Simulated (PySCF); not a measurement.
# C6H11N: a tour of settings

Aim: see how C6H11N (`N=C1CCCCC1`) answers to the choice of functional, basis, grid and SCF options.

Programs: PySCF 2.14.0, with density-fitted response routines of our own. Each step states its level of theory. These are calculated values for one molecule in the gas phase, unless marked as measured. Atoms are numbered from 0 throughout.

### 1 Starting geometry

18 atoms, charge 0, multiplicity 1; geometry from: GFN2-xTB.

Bonds of the start (Å): N0–C1 1.26, C1–C2 1.50, C2–C3 1.53, C3–C4 1.53, C4–C5 1.52, C5–C6 1.53, C6–C1 1.51, N0–H7 1.02, C2–H8 1.09, C2–H9 1.09, C3–H10 1.09, C3–H11 1.09, C4–H12 1.09, C4–H13 1.09, C5–H14 1.09, C5–H15 1.09, C6–H16 1.09, C6–H17 1.09.

### 2 Indirect couplings: PW91/6-31G*

The job: settings as JSON, then the geometry in Å.

```
{"job": {"kind": "j", "xc": "PW91", "basis": "6-31G*", "scf": {"aux": "def2-universal-jkfit"}}, "charge": 0, "multiplicity": 1}
N      2.255752    -1.160848    -0.159223
C      1.189133    -0.603014     0.204045
C     -0.049041    -1.435328     0.353970
C     -1.190342    -0.847075    -0.478395
C     -1.425986     0.612903    -0.105694
C     -0.155122     1.424298    -0.332803
C      0.996139     0.861292     0.504111
H      3.061366    -0.542559    -0.246041
H      0.170915    -2.457559     0.047100
H     -0.338895    -1.442867     1.408195
H     -0.933706    -0.915309    -1.537953
H     -2.098510    -1.430384    -0.315389
H     -2.239280     1.023713    -0.707662
H     -1.718740     0.679831     0.945318
H     -0.322133     2.471748    -0.071463
H      0.115925     1.381487    -1.390655
H      0.756156     0.970329     1.565673
H      1.917609     1.415663     0.305209
```

With the program's defaults for keys left out, this is: PW91/6-31G* indirect spin-spin coupling, non-relativistic, gas phase.

The run is started by

```console
> OMP_NUM_THREADS=1 python probes_run.py task.json out
```

This one command runs all jobs of the session in turn.

Log:

```text
final grid: 137336 points
cycle   1  E = -289.7424430442  dE =  6.485e-01  |g| = 6.708e-01  |ddm| = 3.857e+00
cycle   2  E = -289.5624170460  dE =  1.800e-01  |g| = 1.075e+00  |ddm| = 2.322e+00
cycle   3  E = -289.8557614559  dE = -2.933e-01  |g| = 1.998e-01  |ddm| = 1.509e+00
cycle   4  E = -289.8640982620  dE = -8.337e-03  |g| = 7.701e-02  |ddm| = 2.348e-01
cycle   5  E = -289.8654930304  dE = -1.395e-03  |g| = 1.070e-02  |ddm| = 9.060e-02
cycle   6  E = -289.8655162234  dE = -2.319e-05  |g| = 4.357e-03  |ddm| = 1.671e-02
cycle   7  E = -289.8655209509  dE = -4.728e-06  |g| = 7.300e-04  |ddm| = 5.394e-03
cycle   8  E = -289.8655210902  dE = -1.393e-07  |g| = 9.652e-05  |ddm| = 1.040e-03
cycle   9  E = -289.8655210925  dE = -2.274e-09  |g| = 3.739e-05  |ddm| = 1.767e-04
cycle  10  E = -289.8655210928  dE = -3.366e-10  |g| = 1.019e-05  |ddm| = 5.203e-05
converged SCF energy = -289.8655210928

Indirect spin-spin couplings (Hz)
  i      j    bonds     total        FC       PSO       DSO        SD
  0 N    1 C    1    -10.477   -16.045     6.782    -0.078    -1.136
  0 N    2 C    2    -10.621   -10.867     0.253     0.009    -0.017
  0 N    3 C    3     -1.407    -1.435    -0.016     0.022     0.023
  0 N    5 C    3     -0.402    -0.441    -0.045     0.024     0.059
  0 N    6 C    2      3.025     2.500     0.536     0.021    -0.032
  0 N    7 H    1    -49.051   -47.767    -0.950    -0.327    -0.007
  0 N    8 H    3     -1.810    -2.009     0.230    -0.053     0.022
  0 N    9 H    3     -2.096    -2.322     0.074     0.144     0.007
  0 N   11 H    4     -0.515    -0.602    -0.070     0.140     0.016
  0 N   12 H    5     -0.201    -0.262    -0.074     0.136    -0.001
  0 N   16 H    3     -1.274    -1.420    -0.004     0.158    -0.007
  0 N   17 H    3     -0.349    -0.661     0.227     0.015     0.069
  1 C    2 C    1     58.476    59.597    -1.414     0.293         -
  1 C    3 C    2     -2.880    -2.769    -0.178     0.068         -
  1 C    4 C    3      3.108     3.143    -0.080     0.044         -
  1 C    5 C    2     -2.673    -2.576    -0.166     0.069         -
  1 C    6 C    1     43.237    44.292    -1.348     0.293         -
  1 C    7 H    2     -4.739    -1.818    -2.340    -0.581         -
  1 C    8 H    2     -4.674    -4.365    -0.342     0.033         -
  1 C    9 H    2     -4.353    -4.305    -0.170     0.121         -
  1 C   10 H    3      1.206     1.093    -0.081     0.194         -
  1 C   11 H    3      6.184     6.333     0.187    -0.336         -
  1 C   12 H    4     -0.676    -0.547     0.156    -0.285         -
  1 C   13 H    4     -0.371    -0.262    -0.108    -0.000         -
  1 C   14 H    3      5.647     5.776     0.201    -0.329         -
  1 C   15 H    3      1.162     1.023    -0.065     0.204         -
  1 C   16 H    2     -3.956    -3.950    -0.135     0.130         -
  1 C   17 H    2     -3.549    -3.253    -0.329     0.033         -
  2 C    3 C    1     41.283    41.221    -0.175     0.237         -
  2 C    4 C    2     -2.148    -2.061    -0.122     0.036         -
  2 C    5 C    3      1.157     1.164    -0.022     0.015         -
  2 C    6 C    2      5.004     5.105    -0.130     0.029         -
  2 C    7 H    3     15.051    15.406     0.249    -0.604         -
  2 C    8 H    1    149.150   147.599     0.533     1.018         -
  2 C    9 H    1    142.275   140.455     0.757     1.063         -
  2 C   10 H    2     -1.226    -1.266     0.062    -0.021         -
  2 C   11 H    2     -2.895    -2.907     0.073    -0.061         -
  2 C   12 H    3      7.077     7.244     0.231    -0.399         -
  2 C   13 H    3      2.309     2.247    -0.042     0.104         -
  2 C   14 H    4     -0.789    -0.663     0.220    -0.346         -
  2 C   15 H    4     -0.220    -0.202     0.081    -0.099         -
  2 C   16 H    3      0.378     0.338    -0.026     0.065         -
  2 C   17 H    3      2.368     2.515     0.267    -0.414         -
  3 C    4 C    1     43.469    43.561    -0.320     0.228         -
  3 C    5 C    2     -2.218    -2.067    -0.185     0.034         -
  3 C    6 C    3      1.225     1.232    -0.021     0.015         -
  3 C    7 H    4     -0.164    -0.023     0.207    -0.347         -
  3 C    8 H    2     -2.249    -2.283     0.115    -0.081         -
  3 C    9 H    2     -3.517    -3.586     0.110    -0.041         -
  3 C   10 H    1    144.935   143.302     0.626     1.007         -
  3 C   11 H    1    142.293   140.624     0.722     0.948         -
  3 C   12 H    2     -2.216    -2.206     0.082    -0.093         -
  3 C   13 H    2     -2.151    -2.161     0.067    -0.057         -
  3 C   14 H    3      7.803     7.974     0.239    -0.410         -
  3 C   15 H    3      2.269     2.232    -0.066     0.104         -
  3 C   16 H    4     -0.439    -0.419     0.106    -0.125         -
  3 C   17 H    4     -0.295    -0.174     0.218    -0.339         -
  4 C    5 C    1     43.624    43.719    -0.322     0.228         -
  4 C    6 C    2     -2.069    -1.990    -0.115     0.036         -
  4 C    8 H    3      7.018     7.179     0.242    -0.403         -
  4 C    9 H    3      1.851     1.779    -0.011     0.082         -
  4 C   10 H    2     -1.917    -1.944     0.082    -0.055         -
  4 C   11 H    2     -2.600    -2.579     0.078    -0.098         -
  4 C   12 H    1    141.455   139.749     0.757     0.950         -
  4 C   13 H    1    142.420   140.711     0.697     1.012         -
  4 C   14 H    2     -2.703    -2.681     0.077    -0.099         -
  4 C   15 H    2     -2.070    -2.102     0.084    -0.052         -
  4 C   16 H    3      1.858     1.783    -0.010     0.084         -
  4 C   17 H    3      6.454     6.617     0.237    -0.400         -
  5 C    6 C    1     40.819    40.760    -0.177     0.236         -
  5 C    7 H    4     -0.668    -0.620     0.108    -0.155         -
  5 C    8 H    4     -0.285    -0.166     0.222    -0.340         -
  5 C    9 H    4     -0.445    -0.424     0.106    -0.127         -
  5 C   10 H    3      2.288     2.254    -0.065     0.099         -
  5 C   11 H    3      7.979     8.148     0.242    -0.411         -
  5 C   12 H    2     -2.064    -2.054     0.082    -0.092         -
  5 C   13 H    2     -2.144    -2.151     0.063    -0.057         -
  5 C   14 H    1    142.341   140.675     0.721     0.946         -
  5 C   15 H    1    144.664   143.029     0.629     1.006         -
  5 C   16 H    2     -3.697    -3.769     0.112    -0.041         -
  5 C   17 H    2     -2.334    -2.379     0.118    -0.072         -
  6 C    7 H    3      8.494     8.643    -0.230     0.081         -
  6 C    8 H    3      2.794     2.933     0.278    -0.418         -
  6 C    9 H    3      0.374     0.326    -0.016     0.064         -
  6 C   10 H    4     -0.217    -0.197     0.083    -0.103         -
  6 C   11 H    4     -0.762    -0.639     0.224    -0.346         -
  6 C   12 H    3      7.462     7.625     0.238    -0.400         -
  6 C   13 H    3      2.443     2.373    -0.034     0.104         -
  6 C   14 H    2     -2.808    -2.814     0.075    -0.069         -
  6 C   15 H    2     -1.166    -1.191     0.050    -0.026         -
  6 C   16 H    1    143.618   141.848     0.724     1.046         -
  6 C   17 H    1    145.382   143.677     0.692     1.013         -
  7 H    8 H    4     -0.953     0.024     1.202    -2.179         -
  7 H    9 H    4     -1.983    -1.095     1.109    -1.996         -
  7 H   11 H    5      0.380     0.997     0.983    -1.600         -
  7 H   12 H    6     -0.584    -0.122     0.756    -1.217         -
  7 H   13 H    6     -0.493    -0.019     0.736    -1.209         -
  7 H   15 H    5      0.160     0.242    -0.035    -0.047         -
  7 H   16 H    4     -2.252    -1.748     0.500    -1.004         -
  7 H   17 H    4     -0.182    -0.698    -1.510     2.026         -
  8 H    9 H    2    -14.465   -13.675     1.098    -1.888         -
  8 H   10 H    3      2.934     3.103    -0.146    -0.023         -
  8 H   11 H    3      2.115     2.407     0.031    -0.324         -
  8 H   12 H    4      0.991     1.580     1.095    -1.684         -
  8 H   13 H    4     -0.854    -0.288     0.908    -1.474         -
  8 H   14 H    5     -0.187     0.444     1.098    -1.729         -
  8 H   15 H    5     -0.320     0.077     0.611    -1.008         -
  8 H   16 H    4     -0.617    -0.033     0.925    -1.509         -
  8 H   17 H    4      1.347     2.030     1.098    -1.781         -
  9 H   10 H    3     11.082    12.129     1.566    -2.613         -
  9 H   11 H    3      4.057     4.235    -0.091    -0.087         -
  9 H   12 H    4     -0.748    -0.194     0.894    -1.448         -
  9 H   13 H    4      0.174    -0.319    -1.071     1.564         -
  9 H   14 H    5     -0.316     0.096     0.688    -1.101         -
  9 H   15 H    5     -0.592    -0.042     0.927    -1.477         -
  9 H   16 H    4      0.374    -0.037    -0.984     1.395         -
  9 H   17 H    4     -0.601    -0.019     0.911    -1.493         -
 10 H   11 H    2    -14.140   -13.310     1.126    -1.955         -
 10 H   12 H    3      2.342     2.578    -0.045    -0.191         -
 10 H   13 H    3     10.262    11.351     1.564    -2.653         -
 10 H   14 H    4     -0.777    -0.203     0.875    -1.450         -
 10 H   15 H    4      0.209    -0.305    -1.168     1.682         -
 10 H   16 H    5     -0.593    -0.042     0.927    -1.478         -
 10 H   17 H    5     -0.340     0.062     0.613    -1.015         -
 11 H   12 H    3      2.431     2.719     0.011    -0.299         -
 11 H   13 H    3      2.363     2.605    -0.035    -0.207         -
 11 H   14 H    4      1.651     2.250     1.113    -1.712         -
 11 H   15 H    4     -0.753    -0.178     0.879    -1.454         -
 11 H   16 H    5     -0.319     0.091     0.683    -1.093         -
 11 H   17 H    5     -0.216     0.416     1.090    -1.722         -
 12 H   13 H    2    -14.198   -13.379     1.144    -1.963         -
 12 H   14 H    3      2.500     2.783     0.002    -0.285         -
 12 H   15 H    3      2.333     2.567    -0.046    -0.188         -
 12 H   16 H    4     -0.736    -0.184     0.893    -1.446         -
 12 H   17 H    4      0.825     1.412     1.088    -1.675         -
 13 H   14 H    3      2.317     2.564    -0.031    -0.216         -
 13 H   15 H    3     10.264    11.353     1.564    -2.653         -
 13 H   16 H    4      0.182    -0.319    -1.078     1.579         -
 13 H   17 H    4     -0.859    -0.298     0.892    -1.453         -
 14 H   15 H    2    -14.007   -13.179     1.124    -1.952         -
 14 H   16 H    3      4.126     4.309    -0.074    -0.109         -
 14 H   17 H    3      2.108     2.378     0.003    -0.273         -
 15 H   16 H    3     11.303    12.350     1.565    -2.612         -
 15 H   17 H    3      2.880     3.054    -0.128    -0.047         -
 16 H   17 H    2    -14.324   -13.576     1.095    -1.843         -
```

Run time: 19 s. Hardware: 1 thread of Arm Neoverse V2, shared host; peak memory 0.46 GiB.

This basis has no tight s functions, so the Fermi-contact terms are rough.

A choice of the couplings up to four bonds, sorted by the number of bonds, with means over like pairs; isotopes 13C, 1H, 15N:

```
   pair  bonds  J (Hz)  Fermi contact (Hz)  dihedral (°)
  C2–H8      1   145.7               144.0             –
 C6–H16      1   144.5               142.8             –
 C3–H10      1   143.6               142.0             –
 C5–H14      1   143.5               141.9             –
 C4–H12      1   141.9               140.2             –
  C1–C2      1    58.5                59.6             –
  N0–H7      1   -49.1               -47.8             –
  C4–C5      1    43.6                43.7             –
  C3–C4      1    43.5                43.6             –
  H8–H9      2   -14.5               -13.7             –
H16–H17      2   -14.3               -13.6             –
H12–H13      2   -14.2               -13.4             –
H10–H11      2   -14.1               -13.3             –
H14–H15      2   -14.0               -13.2             –
  N0–C2      2   -10.6               -10.9             –
  C2–C6      2     5.0                 5.1             –
  C1–H7      2    -4.7                -1.8             –
  C1–H8      2    -4.5                -4.3             –
  C2–H7      3    15.1                15.4           180
  C6–H7      3     8.5                 8.6             1
H14–H17      3     6.7                 7.4             –
 H8–H11      3     6.6                 7.3             –
H12–H14      3     6.4                 7.1             –
H10–H13      3     6.3                 7.0             –
 C5–H10      3     5.1                 5.2             –
 C3–H14      3     5.0                 5.1             –
 C6–H12      3     5.0                 5.0             –
  H7–H8      4    -1.5                -0.5             –
 H7–H16      4    -1.2                -1.2             –
```

Means hide unlike values in this fixed geometry: H14–H17 from 2.1 to 11.3 Hz; H8–H11 from 2.1 to 11.1 Hz; H12–H14 from 2.5 to 10.3 Hz. They hold only if the pairs exchange fast.

The spin-dipole term was solved for some atoms only; pairs without it lack that part.

Quadrupole couplings from the field gradients of the same density:

```
atom  isotope  eQq/h (MHz)     η
  N0      14N       -4.061  0.17
```

(Part 1 of 3 ends here.)
